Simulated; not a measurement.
# BeSn3: structure types compared

Aim: relax 2 candidate structures of BeSn3 by the same steps and rank them by energy.

Computed with an electronic-structure code (DFT PBE, scalar-relativistic, plane waves, PAW, unless a step's input says otherwise).

1 further run of the same task is left out (it didn't finish).

### Step 1. The starting structure

The structure is cubic, space group Pm-3m (No. 221). The conventional cell has a = 4.359 Å, b = 4.359 Å, c = 4.359 Å, α = 90.00°, β = 90.00°, γ = 90.00°. Be (site symmetry m-3m) is surrounded by 12 Sn at 3.08 Å. Around Sn (site symmetry 4/mmm) lie 4 Be at 3.08 Å and 8 Sn at 3.08 Å.

Structure file:

```xyz
4
Lattice="4.3590 0.0000 0.0000 0.0000 4.3590 0.0000 0.0000 0.0000 4.3590" Properties=species:S:1:pos:R:3 pbc="T T T"
Be    0.0000    0.0000    0.0000
Sn    0.0000    2.1795    2.1795
Sn    2.1795    0.0000    2.1795
Sn    2.1795    2.1795    0.0000
```

This is candidate A: Cu3Au (L1_2) type (Pm-3m, No. 221).

### Step 2. Quick check of gap, pressure and forces (candidate A)

input.yaml reads:

```yaml
crystal:
  lattice:
    - [4.3589605485, 0.0, 0.0]
    - [0.0, 4.3589605485, 0.0]
    - [0.0, 0.0, 4.3589605485]
  atoms:
    - { symbol: Be, position: [0.0, 0.0, 0.0] }
    - { symbol: Sn, position: [0.0, 0.5, 0.5] }
    - { symbol: Sn, position: [0.5, 0.0, 0.5] }
    - { symbol: Sn, position: [0.5, 0.5, 0.0] }
basis:
  ecutwfc: 420
kpoints:
  mp_grid: { grid: [4, 4, 4] }
hamiltonian:
  xc: pbe
scf:
  occupations: { method: gaussian, width: 0.1 }
  lower_state_search: "off"
output:
  forces: true
  stress: true
  eigenvalues: true
```

Launch:

```console
dft run input.yaml --threads 1 --pin off --max-ram 2560MiB --backend cpu --events-out ev --progress --plain --runs-dir out
```

Log, cut to the lines that bear on the results:

```text
Warning: RAYON_NUM_THREADS=1 ignored (pool sized by the plan → 1); use --threads N
[...]
Pseudopotentials: kind: paw
Pseudopotential: Be, paw, valence charge 2, recommended cutoff 420 eV (normal), Be.paw
Pseudopotential: Sn, paw, valence charge 14, recommended cutoff 420 eV (normal), Sn.paw
Functional definition: PBE
[...]
Crystal: 4 atoms, lattice volume = 82.823 Å³
Basis set: ecut = 420 eV, 1647 PW (Γ), exchange–correlation on 60×60×60 points (8 copies of the dense FFT grid, shifted against one another)
Bands: 27, of which v1, the nominal top of the filled ones, is band 22 counted from 1 (21 counted from 0)
Symmetry: 48 space group operations
Space group: Pm-3m (ITA 221), of the structure as read, at distance tolerance 4.4e-5 Å
k-points: 10 of 64
[...]
SCF iter   1: F=—  HF=-18163.305014 eV  |F-HF|=—  |Δ(HF+E_count)|=         —  Δρ=1.86e-3  dr2=3.92e-3  ethr=1.77e-3  ⟨swp⟩=6.5  Hψ=1316  notcnv=0
[...]
SCF iter   6: F=-18163.301936 eV  HF=-18163.301936 eV  |F-HF|=3.82e-8  |Δ(HF+E_count)|=   3.05e-8  Δρ=7.30e-6  dr2=3.05e-8  ethr=2.27e-10  ⟨swp⟩=6.3  Hψ=1030  notcnv=0
[...]
SCF converged after 6 iterations
Free energy (F): -18163.301936 eV
[...]
E sigma→0 (E₀):  -18163.298996 eV
Entropy (-TS):   -0.005881 eV (-1.470 meV/atom)
Fermi energy:    12.097696 eV
[...]
--- Forces (eV/Å), atoms counted from 1 ---
  atom   1  Be    -0.00000000     0.00000000    -0.00000000
  atom   2  Sn     0.00000000     0.00000000     0.00000000
  atom   3  Sn     0.00000000    -0.00000000     0.00000000
  atom   4  Sn     0.00000000     0.00000000     0.00000000
[...]
--- Stress (GPa, compression-positive) ---
        9.510696       0.000000      -0.000000
        0.000000       9.510696       0.000000
        0.000000       0.000000       9.510696
  P = ⅓ Tr σ = 9.5107 GPa (95.107 kbar)
--- Band table (eV; the first three rows and the last of 10) ---
  k-point 0: bands = ["-9.8789", "-9.8789", "-9.8789", "-9.8488", "-9.6989", "-9.6989", "-9.5534", "-9.5534", "-9.5534", "-9.4983", "-9.4983", "-9.3998", "-9.3651", "-9.3651", "-9.3651", "-0.1324", "7.8954", "7.8954", "8.0929", "8.0929", "8.0929", "10.9241", "15.0362", "15.0362", [...]
[...]
```

Run time: 1.4 s. Hardware: 1 thread of Arm Neoverse V2, shared host; peak memory 0.3 GiB.

Read-out: pressure 9.5 GPa, largest force 0.00 eV/Å, gap on this mesh none (metal). Stress or forces are large, so a loose relaxation on a coarse mesh comes first.

### Step 3. Coarse relaxation (candidate A)

input.yaml, as its differences from that of step 2:

```diff
@@ -23 +23,6 @@
   eigenvalues: true
+relax:
+  adjacent_minimum: "off"
+  f_tol: 0.04
+  max_steps: 70
+  cell: { stress_tol: 0.4 }
```

Launch:

```console
dft run input.yaml --threads 1 --pin off --max-ram 2560MiB --backend cpu --events-out ev --progress --plain --runs-dir out
```

Log, cut to the lines that bear on the results:

```text
Warning: RAYON_NUM_THREADS=1 ignored (pool sized by the plan → 1); use --threads N
[...]
[... 4 set-up lines as earlier in the session ...]
[...]
Crystal: 4 atoms, lattice volume = 82.823 Å³
Basis set: ecut = 420 eV, 1647 PW (Γ), exchange–correlation on 60×60×60 points (8 copies of the dense FFT grid, shifted against one another)
Bands: 27, of which v1, the nominal top of the filled ones, is band 22 counted from 1 (21 counted from 0)
[... 2 set-up lines as earlier in the session ...]
k-points: 10 of 64
[...]
SCF iter   1: F=—  HF=-18163.305014 eV  |F-HF|=—  |Δ(HF+E_count)|=         —  Δρ=1.86e-3  dr2=3.92e-3  ethr=1.77e-3  ⟨swp⟩=6.5  Hψ=1316  notcnv=0
[...]
--- Stress (GPa, compression-positive) ---
       -0.187157      -0.000000       0.000000
       -0.000000      -0.187157      -0.000000
        0.000000      -0.000000      -0.187157
  P = ⅓ Tr σ = -0.1872 GPa (-1.872 kbar)
--- Band table (eV; the first three rows and the last of 10) ---
[... band rows left out ...]
[...]
--- Relaxed structure (3 steps of the walk, 3 accepted, 1 SCFs on fresh bases) ---
  F+E_penalty+E_count = -18163.59580791 eV   max|allowed force component| = 2.791e-29 eV/Å   (the final SCF, on the basis selected at the relaxed cell)
  cell:  # Å, volume = 94.5091 Å³
    - [4.555028880666099, -2.51173363580502e-33, -2.0864241064195053e-33]
    - [-2.51173363580502e-33, 4.555028880666099, 0.0]
    - [-2.0864241064195053e-33, 0.0, 4.555028880666099]
  atoms:
    - { symbol: Be, position: [2.17464378022268e-35, 3.279224747955634e-36, 8.371754481929508e-49] }
    - { symbol: Sn, position: [-6.328328460981267e-36, 0.5, 0.5] }
    - { symbol: Sn, position: [0.5, -2.703922160617345e-36, 0.5] }
    - { symbol: Sn, position: [0.5, 0.5, 7.697562365065523e-49] }
```

It took 5.4 s on 1 thread of Arm Neoverse V2, shared host; peak memory 0.33 GiB.

Step by step:

```
step  E - E(step 1) (eV/cell)  largest force component (eV/Å)  pressure (GPa)  volume (Å³)
   1                   0.0000                          0.0000            9.51        82.82
   2                  -0.2879                          0.0000           -0.72        95.54
   3                  -0.2911                          0.0000           -0.18        94.51
   4                  -0.2939                          0.0000           -0.19        94.51
```

Step 1 is the start. Step 4 repeats the geometry before it on a plane-wave basis chosen anew for that cell, so its energy need not be comparable with the rows above.

|  | before | after | change |
| --- | --- | --- | --- |
| a (Å) | 4.359 | 4.555 | +4.5 % |
| b (Å) | 4.359 | 4.555 | +4.5 % |
| c (Å) | 4.359 | 4.555 | +4.5 % |
| volume (Å³/atom) | 20.71 | 23.63 | +14.1 % |
| shortest distance (Å) | 3.082 | 3.221 | +4.5 % |
| space group (0.01 Å) | Pm-3m | Pm-3m | same |

Forces and stress were held to the start's 48 operations: a distortion of lower symmetry was not tested.

### Step 4. The relaxation (candidate A)

input.yaml reads:

```yaml
crystal:
  lattice:
    - [4.5550288807, 0.0, 0.0]
    - [0.0, 4.5550288807, 0.0]
    - [0.0, 0.0, 4.5550288807]
  atoms:
    - { symbol: Be, position: [0.0, 0.0, 0.0] }
    - { symbol: Sn, position: [0.0, 0.5, 0.5] }
    - { symbol: Sn, position: [0.5, 0.0, 0.5] }
    - { symbol: Sn, position: [0.5, 0.5, 0.0] }
basis:
  ecutwfc: 420
kpoints:
  mp_grid: { grid: [10, 10, 10] }
hamiltonian:
  xc: pbe
scf:
  occupations: { method: gaussian, width: 0.1 }
output:
  forces: true
  stress: true
  eigenvalues: true
relax:
  adjacent_minimum: "off"
  f_tol: 0.01
  max_steps: 80
  cell: { stress_tol: 0.05 }
```

Launch:

```console
dft run input.yaml --threads 1 --pin off --max-ram 2560MiB --backend cpu --events-out ev --progress --plain --runs-dir out
```

Log, cut to the lines that bear on the results:

```text
Warning: RAYON_NUM_THREADS=1 ignored (pool sized by the plan → 1); use --threads N
[...]
[... 4 set-up lines as earlier in the session ...]
[...]
Crystal: 4 atoms, lattice volume = 94.509 Å³
Basis set: ecut = 420 eV, 1839 PW (Γ), exchange–correlation on 64×64×64 points (8 copies of the dense FFT grid, shifted against one another)
Bands: 27, of which v1, the nominal top of the filled ones, is band 22 counted from 1 (21 counted from 0)
[... 1 set-up line as earlier in the session ...]
Space group: Pm-3m (ITA 221), of the structure as read, at distance tolerance 4.6e-5 Å
k-points: 56 of 1000
[...]
SCF iter   1: F=—  HF=-18163.460567 eV  |F-HF|=—  |Δ(HF+E_count)|=         —  Δρ=1.13e-3  dr2=1.36e-3  ethr=1.77e-3  ⟨swp⟩=6.3  Hψ=7096  notcnv=0
[...]
--- Stress (GPa, compression-positive) ---
       -0.003644      -0.000000       0.000000
       -0.000000      -0.003644      -0.000000
        0.000000      -0.000000      -0.003644
  P = ⅓ Tr σ = -0.0036 GPa (-0.036 kbar)
--- Band table (eV; the first three rows and the last of 56) ---
[... band rows left out ...]
[...]
--- Relaxed structure (3 steps of the walk, 3 accepted, 1 SCFs on fresh bases) ---
  F+E_penalty+E_count = -18163.45898375 eV   max|allowed force component| = 6.972e-30 eV/Å   (the final SCF, on the basis selected at the relaxed cell)
  cell:  # Å, volume = 95.2641 Å³
    - [4.567127176266238, -9.629649721936178e-35, -2.246918268451775e-34]
    - [-4.734577779951954e-34, 4.567127176266238, 0.0]
    - [-1.925929944387236e-34, 0.0, 4.567127176266238]
  atoms:
    - { symbol: Be, position: [6.342209878864223e-35, -1.585552469718239e-35, 1.0570349798213859e-35] }
    - { symbol: Sn, position: [-1.1979729771257124e-34, 0.5, 0.5] }
    - { symbol: Sn, position: [0.5, 2.642587449537181e-35, 0.5] }
    - { symbol: Sn, position: [0.5, 0.5, -3.523449932680274e-36] }
```

Run time: 26 s. Hardware: 1 thread of Arm Neoverse V2, shared host; peak memory 0.41 GiB.

The steps of the relaxation:

```csv
step,energy from step 1 (eV/cell),largest force component (eV/Å),pressure (GPa),volume (Å³)
1,0.0000,0.0000,0.42,94.51
2,-0.0002,0.0000,-0.28,95.78
3,-0.0008,0.0000,0.00,95.26
4,-0.0010,0.0000,0.00,95.26
```

Step 1 is the start. Step 4 repeats the geometry before it on a plane-wave basis chosen anew for that cell, so its energy need not be comparable with the rows above.

|  | before | after | change |
| --- | --- | --- | --- |
| a (Å) | 4.555 | 4.567 | +0.3 % |
| b (Å) | 4.555 | 4.567 | +0.3 % |
| c (Å) | 4.555 | 4.567 | +0.3 % |
| volume (Å³/atom) | 23.63 | 23.82 | +0.8 % |
| shortest distance (Å) | 3.221 | 3.229 | +0.3 % |
| space group (0.01 Å) | Pm-3m | Pm-3m | same |

Forces and stress were held to the start's 48 operations: a distortion of lower symmetry was not tested.

### Step 5. Candidate B: Cu3Pd type (P4/mmm, No. 123)

It takes space group P4/mmm (No. 123, tetragonal). The conventional cell has a = 4.342 Å, b = 4.342 Å, c = 4.297 Å, α = 90.00°, β = 90.00°, γ = 90.00°. Be (site symmetry 4/mmm) has 12 Sn at 3.05 to 3.07 Å as nearest neighbours. Around Sn (site symmetry mmm) lie 4 Be at 3.05 Å and 8 Sn at 3.05 to 3.07 Å. Sn (site symmetry 4/mmm) has 8 Sn at 3.05 Å and 4 Be at 3.07 Å as nearest neighbours.

```cif
data_structure
_symmetry_space_group_name_H-M 'P 1'
_symmetry_Int_Tables_number 1
_cell_length_a 4.3419
_cell_length_b 4.3419
_cell_length_c 4.2973
_cell_angle_alpha 90.000
_cell_angle_beta 90.000
_cell_angle_gamma 90.000
_cell_volume 81.01
loop_
_atom_site_label
_atom_site_type_symbol
_atom_site_fract_x
_atom_site_fract_y
_atom_site_fract_z
_atom_site_occupancy
Be1 Be 0.00000 0.00000 0.00000 1
Sn1 Sn 0.00000 0.50000 0.50000 1
Sn2 Sn 0.50000 0.00000 0.50000 1
Sn3 Sn 0.50000 0.50000 0.00000 1
```

### Step 6. A first look at the start (candidate B)

input.yaml reads:

```yaml
crystal:
  lattice:
    - [4.3419175175, 0.0, 0.0]
    - [0.0, 4.3419175175, 0.0]
    - [0.0, 0.0, 4.2972886656]
  atoms:
    - { symbol: Be, position: [0.0, 0.0, 0.0] }
    - { symbol: Sn, position: [0.0, 0.5, 0.5] }
    - { symbol: Sn, position: [0.5, 0.0, 0.5] }
    - { symbol: Sn, position: [0.5, 0.5, 0.0] }
basis:
  ecutwfc: 420
kpoints:
  mp_grid: { grid: [4, 4, 4] }
hamiltonian:
  xc: pbe
scf:
  occupations: { method: gaussian, width: 0.1 }
  lower_state_search: "off"
output:
  forces: true
  stress: true
  eigenvalues: true
```

Launch:

```console
dft run input.yaml --threads 1 --pin off --max-ram 2560MiB --backend cpu --events-out ev --progress --plain --runs-dir out
```

Log, cut to the lines that bear on the results:

```text
Warning: RAYON_NUM_THREADS=1 ignored (pool sized by the plan → 1); use --threads N
[...]
[... 4 set-up lines as earlier in the session ...]
[...]
Crystal: 4 atoms, lattice volume = 81.014 Å³
Basis set: ecut = 420 eV, 1567 PW (Γ), exchange–correlation on 60×60×60 points (8 copies of the dense FFT grid, shifted against one another)
Bands: 27, of which v1, the nominal top of the filled ones, is band 22 counted from 1 (21 counted from 0)
Symmetry: 16 space group operations
Space group: P4/mmm (ITA 123), of the structure as read, at distance tolerance 4.3e-5 Å
k-points: 18 of 64
[...]
SCF iter   1: F=—  HF=-18163.185056 eV  |F-HF|=—  |Δ(HF+E_count)|=         —  Δρ=2.05e-3  dr2=4.66e-3  ethr=1.77e-3  ⟨swp⟩=6.5  Hψ=2295  notcnv=0
[...]
SCF iter   6: F=-18163.181563 eV  HF=-18163.181563 eV  |F-HF|=2.84e-8  |Δ(HF+E_count)|=   9.25e-8  Δρ=7.19e-6  dr2=3.06e-8  ethr=2.27e-10  ⟨swp⟩=6.7  Hψ=1907  notcnv=0
[...]
SCF converged after 6 iterations
Free energy (F): -18163.181563 eV
[...]
E sigma→0 (E₀):  -18163.176967 eV
Entropy (-TS):   -0.009192 eV (-2.298 meV/atom)
Fermi energy:    12.457282 eV
[...]
--- Forces (eV/Å), atoms counted from 1 ---
  atom   1  Be    -0.00000000     0.00000000     0.00000000
  atom   2  Sn     0.00000000     0.00000000     0.00000000
  atom   3  Sn    -0.00000000     0.00000000     0.00000000
  atom   4  Sn     0.00000000    -0.00000000     0.00000000
[...]
--- Stress (GPa, compression-positive) ---
       11.483109       0.000000       0.000000
        0.000000      11.483109       0.000000
        0.000000       0.000000      11.794444
  P = ⅓ Tr σ = 11.5869 GPa (115.869 kbar)
--- Band table (eV; the first three rows and the last of 18) ---
[... band rows left out ...]
[...]
```

Run time: 2 s. Hardware: 1 thread of Arm Neoverse V2, shared host; peak memory 0.32 GiB.

The probe gives pressure 11.6 GPa, largest force 0.00 eV/Å, gap on this mesh none (metal). With stress or forces this large, a rough relaxation on a coarse mesh goes ahead of the careful one.

[end of part 1 of 2]
